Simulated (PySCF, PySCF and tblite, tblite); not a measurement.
# C₇H₁₂O₂: conformers and averaged spectra, part 2 of 4

PySCF and tblite. Atoms count from 0.

### 6 Shieldings, conformer 3: PBE0/pcSseg-1 in chloroform

Job settings and geometry (Å):

```
{"job": {"xc": "PBE0", "basis": "pcSseg-1", "solvent": "chloroform", "kind": "nmr", "pop": false}, "charge": 0, "multiplicity": 1}
C      3.226367    -0.258890    -0.849746
C      1.752728    -0.385426    -0.545712
O      1.140079    -1.419616    -0.568484
O      1.247343     0.812093    -0.241421
C     -0.132926     0.964551     0.111595
C     -1.100208     0.615144    -1.032734
C     -2.308556    -0.003561    -0.335146
C     -1.668747    -0.816549     0.786268
C     -0.574664     0.110881     1.317970
H      3.587347    -1.181734    -1.292844
H      3.762639    -0.068387     0.077391
H      3.395842     0.579059    -1.519690
H     -0.188414     2.030074     0.354225
H     -0.632763    -0.128118    -1.678139
H     -1.351183     1.488225    -1.633326
H     -2.905156    -0.613973    -1.010437
H     -2.944732     0.779752     0.081755
H     -2.377877    -1.103751     1.560712
H     -1.213507    -1.714598     0.369772
H     -0.969776     0.762793     2.097630
H      0.265927    -0.442819     1.732680
```

Log:

```text
coarse grid: 17216 points
cycle   1  E = -423.6689655545  dE =  1.340e+00  |g| = 9.083e-01  |ddm| = 3.981e+00
cycle   2  E = -423.4312002598  dE =  2.378e-01  |g| = 1.467e+00  |ddm| = 1.503e+00
cycle   3  E = -423.8177715903  dE = -3.866e-01  |g| = 2.347e-01  |ddm| = 1.042e+00
cycle   4  E = -423.8277094863  dE = -9.938e-03  |g| = 6.900e-02  |ddm| = 1.846e-01
cycle   5  E = -423.8284080785  dE = -6.986e-04  |g| = 2.273e-02  |ddm| = 4.582e-02
cycle   6  E = -423.8285116424  dE = -1.036e-04  |g| = 4.784e-03  |ddm| = 1.681e-02
cycle   7  E = -423.8285162314  dE = -4.589e-06  |g| = 1.070e-03  |ddm| = 4.304e-03
final grid: 165336 points
cycle   8  E = -423.9047060259  dE = -4.456e-05  |g| = 1.420e-02  |ddm| = 3.399e-02
cycle   9  E = -423.9046619519  dE =  4.407e-05  |g| = 2.103e-02  |ddm| = 2.289e-02
cycle  10  E = -423.9047461099  dE = -8.416e-05  |g| = 1.656e-03  |ddm| = 1.338e-02
cycle  11  E = -423.9047466072  dE = -4.973e-07  |g| = 4.536e-04  |ddm| = 1.259e-03
cycle  12  E = -423.9047466378  dE = -3.059e-08  |g| = 2.087e-04  |ddm| = 4.049e-04
cycle  13  E = -423.9047466456  dE = -7.844e-09  |g| = 3.792e-05  |ddm| = 1.498e-04
cycle  14  E = -423.9047466459  dE = -2.686e-10  |g| = 9.083e-06  |ddm| = 3.425e-05
converged SCF energy = -423.9047466459

GIAO shielding tensors (ppm)
atom      isotropic    diamagn.    paramagn.     s11        s22        s33       span
  0 C      161.573     248.511     -86.938    137.069    152.362    195.287     58.218
  1 C        8.325     250.820    -242.495    -90.196     43.824     71.348    161.544
  2 O     -107.139     407.426    -514.565   -403.566   -203.274    285.425    688.991
  3 O      107.993     403.952    -295.959    -47.784    161.696    210.067    257.851
  4 C      103.613     247.265    -143.653     64.017    103.235    143.586     79.568
  5 C      153.209     249.807     -96.599    122.178    166.727    170.722     48.544
  6 C      156.169     250.358     -94.190    130.034    165.701    172.771     42.737
  7 C      157.947     248.380     -90.433    136.079    167.480    170.281     34.202
  8 C      151.568     250.305     -98.736    123.674    161.046    169.986     46.312
  9 H       29.902      26.994       2.907     25.733     28.371     35.601      9.868
 10 H       29.282      27.470       1.812     25.816     27.952     34.077      8.261
 11 H       29.476      27.912       1.563     25.387     28.926     34.114      8.726
 12 H       26.939      32.450      -5.511     23.596     26.437     30.783      7.187
 13 H       29.348      33.054      -3.706     25.095     29.435     33.513      8.418
 14 H       29.732      31.107      -1.376     24.989     27.840     36.367     11.378
 15 H       29.747      29.766      -0.019     25.321     26.742     37.178     11.857
 16 H       30.346      30.794      -0.448     25.700     27.831     37.507     11.807
 17 H       30.084      29.943       0.142     25.328     27.182     37.743     12.415
 18 H       29.323      31.785      -2.462     25.178     27.702     35.090      9.911
 19 H       29.717      31.864      -2.146     24.527     28.038     36.587     12.060
 20 H       29.709      33.136      -3.426     25.861     28.654     34.613      8.751
```

Wall time 40 s (1 thread of Arm Neoverse V1, shared host); peak memory 1.2 GiB.

In short: HOMO -7.85 eV, LUMO 0.40 eV; dipole 2.12 D.

### 7 Couplings, conformer 1: B3LYP/6-31G*+pcJ-1

Job settings and geometry (Å):

```
{"job": {"xc": "B3LYP", "basis": {"default": "6-31G*", "H": "pcJ-1"}, "nuclei": ["H", "F", "P", "Si", "B"], "kind": "j"}, "charge": 0, "multiplicity": 1}
C      3.201017     1.104928    -0.360857
C      2.213455    -0.002690    -0.629882
O      2.452923    -1.006410    -1.247913
O      1.032877     0.272946    -0.072649
C     -0.014762    -0.695200    -0.221846
C     -1.018943    -0.482879     0.922835
C     -2.370709    -0.220369     0.252996
C     -1.994695     0.385759    -1.095943
C     -0.800150    -0.462801    -1.521829
H      3.455774     1.102837     0.696613
H      2.753008     2.064866    -0.601955
H      4.097778     0.945046    -0.951048
H      0.449426    -1.686707    -0.211396
H     -0.698299     0.391347     1.489658
H     -1.051128    -1.336273     1.597301
H     -3.003074     0.435371     0.848780
H     -2.900457    -1.161454     0.097565
H     -2.809641     0.350439    -1.816752
H     -1.686564     1.423727    -0.964480
H     -1.138841    -1.421714    -1.914067
H     -0.177914     0.016171    -2.275978
```

Log:

```text
coarse grid: 17216 points
cycle   1  E = -424.3183342946  dE =  1.302e+00  |g| = 1.001e+00  |ddm| = 3.922e+00
cycle   2  E = -423.9027301655  dE =  4.156e-01  |g| = 1.771e+00  |ddm| = 2.128e+00
cycle   3  E = -424.4997056777  dE = -5.970e-01  |g| = 3.444e-01  |ddm| = 1.550e+00
cycle   4  E = -424.5228472850  dE = -2.314e-02  |g| = 9.597e-02  |ddm| = 3.251e-01
cycle   5  E = -424.5242943089  dE = -1.447e-03  |g| = 3.435e-02  |ddm| = 8.162e-02
cycle   6  E = -424.5245514548  dE = -2.571e-04  |g| = 6.337e-03  |ddm| = 2.876e-02
cycle   7  E = -424.5245597297  dE = -8.275e-06  |g| = 1.734e-03  |ddm| = 6.497e-03
final grid: 165336 points
cycle   8  E = -424.4511637483  dE = -5.408e-05  |g| = 8.949e-03  |ddm| = 3.339e-02
cycle   9  E = -424.4511450961  dE =  1.865e-05  |g| = 1.272e-02  |ddm| = 1.834e-02
cycle  10  E = -424.4511831510  dE = -3.805e-05  |g| = 2.065e-03  |ddm| = 1.137e-02
cycle  11  E = -424.4511839327  dE = -7.817e-07  |g| = 4.397e-04  |ddm| = 1.734e-03
cycle  12  E = -424.4511839643  dE = -3.161e-08  |g| = 1.822e-04  |ddm| = 4.542e-04
cycle  13  E = -424.4511839704  dE = -6.116e-09  |g| = 4.462e-05  |ddm| = 1.521e-04
cycle  14  E = -424.4511839708  dE = -3.632e-10  |g| = 1.123e-05  |ddm| = 4.087e-05
converged SCF energy = -424.4511839708

Indirect spin-spin couplings (Hz)
  i      j    bonds     total        FC       PSO       DSO        SD
  9 H   10 H    2    -18.502   -18.133     2.111    -2.480         -
  9 H   11 H    2    -14.771   -14.273     2.162    -2.660         -
  9 H   16 H    7     -0.214     0.002     0.520    -0.736         -
  9 H   17 H    7     -0.209     0.038     0.588    -0.834         -
  9 H   19 H    6     -0.340    -0.014     0.741    -1.068         -
  9 H   20 H    6     -0.319    -0.044     0.573    -0.848         -
 10 H   11 H    2    -12.254   -11.701     2.172    -2.725         -
 10 H   12 H    5     -0.231     0.209     0.930    -1.370         -
 10 H   14 H    6     -0.255    -0.008     0.581    -0.828         -
 10 H   16 H    7     -0.217     0.002     0.527    -0.746         -
 10 H   18 H    7      0.166    -0.000    -0.456     0.622         -
 10 H   19 H    6     -0.296    -0.027     0.593    -0.861         -
 11 H   12 H    5     -0.496    -0.126     0.749    -1.119         -
 11 H   13 H    6     -0.174     0.083     0.561    -0.819         -
 11 H   14 H    6     -0.251     0.027     0.629    -0.907         -
 11 H   15 H    7     -0.211     0.019     0.541    -0.770         -
 11 H   16 H    7     -0.251    -0.003     0.588    -0.836         -
 11 H   17 H    7     -0.228    -0.002     0.529    -0.755         -
 11 H   18 H    7     -0.159    -0.003     0.330    -0.485         -
 12 H   13 H    3      3.579     4.156     1.221    -1.798         -
 12 H   14 H    3      9.997     9.674    -0.491     0.813         -
 12 H   15 H    4     -1.153    -0.622     1.249    -1.779         -
 12 H   16 H    4     -0.268    -0.184     0.195    -0.278         -
 12 H   18 H    4     -1.096    -0.520     1.245    -1.821         -
 12 H   19 H    3      8.576     8.206    -0.573     0.943         -
 12 H   20 H    3      0.244     0.508     0.655    -0.919         -
 13 H   14 H    2    -14.717   -14.458     1.696    -1.955         -
 13 H   15 H    3      9.631     9.461    -0.189     0.359         -
 13 H   16 H    3     12.084    12.894     1.655    -2.465         -
 13 H   17 H    4     -1.187    -0.653     1.206    -1.739         -
 13 H   19 H    4     -0.930    -0.335     1.347    -1.941         -
 13 H   20 H    4      0.529     0.955     0.902    -1.327         -
 14 H   15 H    3      0.288     0.671     0.841    -1.225         -
 14 H   16 H    3      9.899     9.756    -0.169     0.312         -
 14 H   17 H    4      0.572     1.090     1.260    -1.779         -
 14 H   18 H    4     -0.988    -0.421     1.267    -1.834         -
 14 H   19 H    4     -0.231    -0.009     0.445    -0.667         -
 14 H   20 H    4     -1.245    -0.656     1.336    -1.925         -
 15 H   16 H    2    -12.771   -12.423     1.868    -2.216         -
 15 H   17 H    3      0.454     0.761     0.680    -0.986         -
 15 H   18 H    3      6.519     6.474     0.026     0.018         -
 15 H   19 H    4     -0.772    -0.226     1.209    -1.755         -
 15 H   20 H    4      1.355     1.873     1.276    -1.794         -
 16 H   17 H    3      6.427     6.389     0.059    -0.021         -
 16 H   18 H    3     13.181    14.070     1.785    -2.675         -
 16 H   20 H    4     -0.931    -0.405     1.173    -1.698         -
 17 H   18 H    2    -12.340   -12.002     1.833    -2.171         -
 17 H   19 H    3      7.207     7.137     0.003     0.068         -
 17 H   20 H    3      0.340     0.602     0.607    -0.869         -
 18 H   19 H    3     13.557    14.419     1.737    -2.600         -
 18 H   20 H    3      7.333     7.200    -0.147     0.280         -
 19 H   20 H    2    -14.771   -14.549     1.620    -1.842         -
```

Wall time 66 s (1 thread of Arm Neoverse V1, shared host); peak memory 1.2 GiB.

Key values: HOMO -7.23 eV, LUMO 0.51 eV; dipole 1.99 D.

### 8 Couplings, conformer 2: B3LYP/6-31G*+pcJ-1

Job settings and geometry (Å):

```
{"job": {"xc": "B3LYP", "basis": {"default": "6-31G*", "H": "pcJ-1"}, "nuclei": ["H", "F", "P", "Si", "B"], "kind": "j"}, "charge": 0, "multiplicity": 1}
C      3.366428    -0.203394    -0.570072
C      2.201028     0.358157     0.204338
O      2.241043     1.337800     0.900754
O      1.107399    -0.384204     0.018605
C     -0.086011     0.029002     0.695027
C     -0.817270     1.136420    -0.086084
C     -2.277684     0.692052    -0.130833
C     -2.173953    -0.827359    -0.225254
C     -1.055226    -1.160814     0.761698
H      3.504682    -1.250509    -0.314329
H      4.263479     0.362168    -0.339052
H      3.153668    -0.138345    -1.634451
H      0.206372     0.376768     1.691560
H     -0.407602     1.171266    -1.097153
H     -0.680424     2.113704     0.371957
H     -2.816973     1.132200    -0.967808
H     -2.783503     0.973144     0.794047
H     -3.106610    -1.331442     0.021717
H     -1.879740    -1.114829    -1.235153
H     -1.456462    -1.250285     1.770937
H     -0.536353    -2.084042     0.511137
```

Log:

```text
coarse grid: 17216 points
cycle   1  E = -424.3190646970  dE =  1.302e+00  |g| = 9.997e-01  |ddm| = 3.923e+00
cycle   2  E = -423.9048911544  dE =  4.142e-01  |g| = 1.768e+00  |ddm| = 2.102e+00
cycle   3  E = -424.4996680602  dE = -5.948e-01  |g| = 3.466e-01  |ddm| = 1.530e+00
cycle   4  E = -424.5231174543  dE = -2.345e-02  |g| = 9.475e-02  |ddm| = 3.236e-01
cycle   5  E = -424.5245138650  dE = -1.396e-03  |g| = 3.456e-02  |ddm| = 8.019e-02
cycle   6  E = -424.5247744327  dE = -2.606e-04  |g| = 6.320e-03  |ddm| = 2.891e-02
cycle   7  E = -424.5247826964  dE = -8.264e-06  |g| = 1.746e-03  |ddm| = 6.583e-03
final grid: 165336 points
cycle   8  E = -424.4509932274  dE = -5.189e-05  |g| = 8.902e-03  |ddm| = 3.095e-02
cycle   9  E = -424.4509759213  dE =  1.731e-05  |g| = 1.242e-02  |ddm| = 1.791e-02
cycle  10  E = -424.4510125880  dE = -3.667e-05  |g| = 1.720e-03  |ddm| = 1.096e-02
cycle  11  E = -424.4510131086  dE = -5.205e-07  |g| = 4.794e-04  |ddm| = 1.494e-03
cycle  12  E = -424.4510131465  dE = -3.799e-08  |g| = 1.862e-04  |ddm| = 4.677e-04
cycle  13  E = -424.4510131529  dE = -6.399e-09  |g| = 4.506e-05  |ddm| = 1.546e-04
cycle  14  E = -424.4510131533  dE = -3.708e-10  |g| = 1.131e-05  |ddm| = 4.125e-05
converged SCF energy = -424.4510131533

Indirect spin-spin couplings (Hz)
  i      j    bonds     total        FC       PSO       DSO        SD
  9 H   10 H    2    -12.801   -12.257     2.177    -2.721         -
  9 H   11 H    2    -18.661   -18.297     2.115    -2.479         -
  9 H   13 H    6     -0.245    -0.047     0.416    -0.614         -
  9 H   14 H    6     -0.345    -0.022     0.710    -1.032         -
  9 H   15 H    7     -0.174     0.036     0.504    -0.713         -
  9 H   16 H    7     -0.233    -0.001     0.555    -0.787         -
  9 H   17 H    7     -0.181    -0.003     0.430    -0.608         -
  9 H   19 H    6     -0.191    -0.029     0.360    -0.521         -
 10 H   11 H    2    -14.109   -13.596     2.162    -2.675         -
 10 H   12 H    5     -0.465    -0.117     0.696    -1.044         -
 10 H   14 H    6     -0.180     0.041     0.464    -0.684         -
 10 H   15 H    7     -0.205     0.006     0.501    -0.712         -
 10 H   16 H    7     -0.240    -0.003     0.560    -0.797         -
 10 H   17 H    7     -0.241     0.012     0.600    -0.853         -
 10 H   18 H    7     -0.195    -0.002     0.431    -0.623         -
 10 H   19 H    6     -0.187     0.092     0.634    -0.913         -
 10 H   20 H    6     -0.170     0.074     0.529    -0.773         -
 11 H   13 H    6      0.169    -0.037    -0.588     0.795         -
 11 H   14 H    6     -0.200    -0.036     0.327    -0.491         -
 11 H   16 H    7     -0.219    -0.001     0.516    -0.734         -
 11 H   17 H    7     -0.167     0.019     0.440    -0.626         -
 11 H   19 H    6     -0.288    -0.007     0.658    -0.939         -
 12 H   13 H    3      5.559     6.198     1.348    -1.987         -
 12 H   14 H    3      9.172     8.803    -0.604     0.973         -
 12 H   15 H    4     -1.293    -0.784     1.201    -1.710         -
 12 H   18 H    4     -1.131    -0.554     1.259    -1.837         -
 12 H   19 H    3     11.302    10.921    -0.602     0.983         -
 12 H   20 H    3      0.987     1.400     0.935    -1.347         -
 13 H   14 H    2    -14.266   -14.061     1.565    -1.769         -
 13 H   15 H    3      8.220     8.080    -0.144     0.284         -
 13 H   16 H    3     13.209    14.041     1.678    -2.509         -
 13 H   17 H    4     -1.044    -0.521     1.167    -1.690         -
 13 H   19 H    4     -1.082    -0.488     1.339    -1.933         -
 13 H   20 H    4      0.247     0.563     0.653    -0.969         -
 14 H   15 H    3      0.236     0.549     0.703    -1.016         -
 14 H   16 H    3      8.205     8.103    -0.092     0.195         -
 14 H   17 H    4      0.917     1.438     1.279    -1.800         -
 14 H   18 H    4     -0.890    -0.344     1.208    -1.755         -
 14 H   19 H    4     -0.318     0.004     0.689    -1.011         -
 14 H   20 H    4     -1.221    -0.619     1.359    -1.961         -
 15 H   16 H    2    -12.729   -12.377     1.864    -2.216         -
 15 H   17 H    3      0.520     0.822     0.674    -0.975         -
 15 H   18 H    3      6.168     6.130     0.053    -0.015         -
 15 H   19 H    4     -0.888    -0.341     1.219    -1.766         -
 15 H   20 H    4      1.354     1.873     1.271    -1.791         -
 16 H   17 H    3      6.240     6.216     0.083    -0.059         -
 16 H   18 H    3     13.158    14.055     1.799    -2.696         -
 16 H   20 H    4     -0.965    -0.414     1.235    -1.786         -
 17 H   18 H    2    -12.512   -12.167     1.852    -2.198         -
 17 H   19 H    3      8.051     7.940    -0.064     0.176         -
 17 H   20 H    3      0.223     0.556     0.747    -1.080         -
 18 H   19 H    3     12.660    13.507     1.724    -2.570         -
 18 H   20 H    3      8.977     8.814    -0.196     0.359         -
 19 H   20 H    2    -14.671   -14.395     1.733    -2.009         -
```

Run time: 64 s. Hardware: 1 thread of Arm Neoverse V1, shared host; peak memory 1.2 GiB.

This run: HOMO -7.23 eV, LUMO 0.53 eV; dipole 1.96 D.

### 9 Couplings, conformer 3: B3LYP/6-31G*+pcJ-1

Job settings and geometry (Å):

```
{"job": {"xc": "B3LYP", "basis": {"default": "6-31G*", "H": "pcJ-1"}, "nuclei": ["H", "F", "P", "Si", "B"], "kind": "j"}, "charge": 0, "multiplicity": 1}
C      3.226367    -0.258890    -0.849746
C      1.752728    -0.385426    -0.545712
O      1.140079    -1.419616    -0.568484
O      1.247343     0.812093    -0.241421
C     -0.132926     0.964551     0.111595
C     -1.100208     0.615144    -1.032734
C     -2.308556    -0.003561    -0.335146
C     -1.668747    -0.816549     0.786268
C     -0.574664     0.110881     1.317970
H      3.587347    -1.181734    -1.292844
H      3.762639    -0.068387     0.077391
H      3.395842     0.579059    -1.519690
H     -0.188414     2.030074     0.354225
H     -0.632763    -0.128118    -1.678139
H     -1.351183     1.488225    -1.633326
H     -2.905156    -0.613973    -1.010437
H     -2.944732     0.779752     0.081755
H     -2.377877    -1.103751     1.560712
H     -1.213507    -1.714598     0.369772
H     -0.969776     0.762793     2.097630
H      0.265927    -0.442819     1.732680
```

Log:

```text
coarse grid: 17216 points
cycle   1  E = -424.3156034764  dE =  1.305e+00  |g| = 9.967e-01  |ddm| = 3.917e+00
cycle   2  E = -423.9043792353  dE =  4.112e-01  |g| = 1.762e+00  |ddm| = 2.113e+00
cycle   3  E = -424.4941215266  dE = -5.897e-01  |g| = 3.536e-01  |ddm| = 1.556e+00
cycle   4  E = -424.5185873559  dE = -2.447e-02  |g| = 9.144e-02  |ddm| = 3.230e-01
cycle   5  E = -424.5198561499  dE = -1.269e-03  |g| = 3.436e-02  |ddm| = 7.622e-02
cycle   6  E = -424.5201101200  dE = -2.540e-04  |g| = 6.769e-03  |ddm| = 2.909e-02
cycle   7  E = -424.5201200389  dE = -9.919e-06  |g| = 1.573e-03  |ddm| = 7.527e-03
final grid: 165336 points
cycle   8  E = -424.4468577235  dE = -5.635e-05  |g| = 8.426e-03  |ddm| = 2.943e-02
cycle   9  E = -424.4468418594  dE =  1.586e-05  |g| = 1.188e-02  |ddm| = 1.726e-02
cycle  10  E = -424.4468751253  dE = -3.327e-05  |g| = 1.756e-03  |ddm| = 1.046e-02
cycle  11  E = -424.4468756651  dE = -5.399e-07  |g| = 4.998e-04  |ddm| = 1.552e-03
cycle  12  E = -424.4468757075  dE = -4.235e-08  |g| = 1.939e-04  |ddm| = 5.124e-04
cycle  13  E = -424.4468757144  dE = -6.871e-09  |g| = 4.535e-05  |ddm| = 1.563e-04
cycle  14  E = -424.4468757147  dE = -3.674e-10  |g| = 1.122e-05  |ddm| = 3.965e-05
converged SCF energy = -424.4468757147

Indirect spin-spin couplings (Hz)
  i      j    bonds     total        FC       PSO       DSO        SD
  9 H   10 H    2    -15.058   -14.574     2.145    -2.630         -
  9 H   11 H    2    -11.904   -11.347     2.170    -2.727         -
  9 H   12 H    5     -0.497    -0.056     0.973    -1.414         -
  9 H   14 H    6     -0.258     0.002     0.573    -0.832         -
  9 H   16 H    7     -0.276    -0.001     0.639    -0.914         -
  9 H   17 H    7     -0.245     0.003     0.568    -0.816         -
  9 H   19 H    6     -0.305     0.026     0.744    -1.075         -
 10 H   11 H    2    -18.515   -18.145     2.106    -2.476         -
 10 H   12 H    5     -0.215     0.014     0.519    -0.748         -
 10 H   13 H    6     -0.354    -0.038     0.633    -0.948         -
 10 H   14 H    6     -0.301    -0.009     0.667    -0.959         -
 10 H   15 H    7     -0.228     0.034     0.600    -0.863         -
 10 H   16 H    7     -0.254    -0.003     0.589    -0.839         -
 10 H   17 H    7     -0.230    -0.007     0.506    -0.729         -
 10 H   18 H    7     -0.185    -0.001     0.332    -0.516         -
 11 H   12 H    5     -0.202    -0.022     0.424    -0.605         -
 11 H   15 H    7     -0.210    -0.006     0.465    -0.669         -
 11 H   16 H    7     -0.224     0.005     0.540    -0.769         -
 11 H   17 H    7     -0.231     0.064     0.679    -0.974         -
 11 H   18 H    7     -0.261    -0.004     0.508    -0.765         -
 11 H   19 H    6     -0.249     0.041     0.671    -0.962         -
 11 H   20 H    6     -0.269    -0.002     0.548    -0.816         -
 12 H   13 H    3      7.716     8.443     1.431    -2.159         -
 12 H   14 H    3      9.438     9.149    -0.407     0.696         -
 12 H   15 H    4     -1.307    -0.787     1.208    -1.729         -
 12 H   18 H    4     -1.090    -0.485     1.270    -1.875         -
 12 H   19 H    3     12.151    11.757    -0.623     1.017         -
 12 H   20 H    3      1.924     2.410     1.034    -1.520         -
 13 H   14 H    2    -13.304   -13.117     1.576    -1.763         -
 13 H   15 H    3      7.965     7.803    -0.199     0.361         -
 13 H   16 H    3     13.739    14.556     1.655    -2.472         -
 13 H   17 H    4     -1.011    -0.502     1.125    -1.634         -
 13 H   18 H    4      0.193    -0.238    -1.039     1.470         -
 13 H   19 H    4     -1.143    -0.555     1.309    -1.896         -
 14 H   15 H    3      0.303     0.592     0.661    -0.949         -
 14 H   16 H    3      7.509     7.441    -0.025     0.093         -
 14 H   17 H    4      0.704     1.234     1.300    -1.829         -
 14 H   18 H    4     -0.884    -0.354     1.171    -1.701         -
 14 H   19 H    4     -0.426    -0.055     0.811    -1.183         -
 14 H   20 H    4     -1.136    -0.537     1.348    -1.946         -
 15 H   16 H    2    -12.335   -11.990     1.847    -2.192         -
 15 H   17 H    3      0.553     0.838     0.644    -0.929         -
 15 H   18 H    3      6.340     6.254    -0.044     0.130         -
 15 H   19 H    4     -0.957    -0.414     1.208    -1.751         -
 15 H   20 H    4      1.352     1.857     1.223    -1.729         -
 16 H   17 H    3      6.383     6.359     0.075    -0.052         -
 16 H   18 H    3     13.592    14.457     1.741    -2.605         -
 16 H   20 H    4     -0.958    -0.421     1.197    -1.734         -
 17 H   18 H    2    -12.423   -12.109     1.763    -2.078         -
 17 H   19 H    3      8.152     8.018    -0.130     0.264         -
 17 H   20 H    3      0.297     0.605     0.684    -0.992         -
 18 H   19 H    3     11.813    12.614     1.625    -2.426         -
 18 H   20 H    3      9.701     9.441    -0.461     0.721         -
 19 H   20 H    2    -14.720   -14.524     1.606    -1.802         -
```

It took 60 s on 1 thread of Arm Neoverse V1, shared host; peak memory 1.2 GiB.

Key values: HOMO -7.21 eV, LUMO 0.43 eV; dipole 1.61 D.

(Continued in part 3 of 4.)
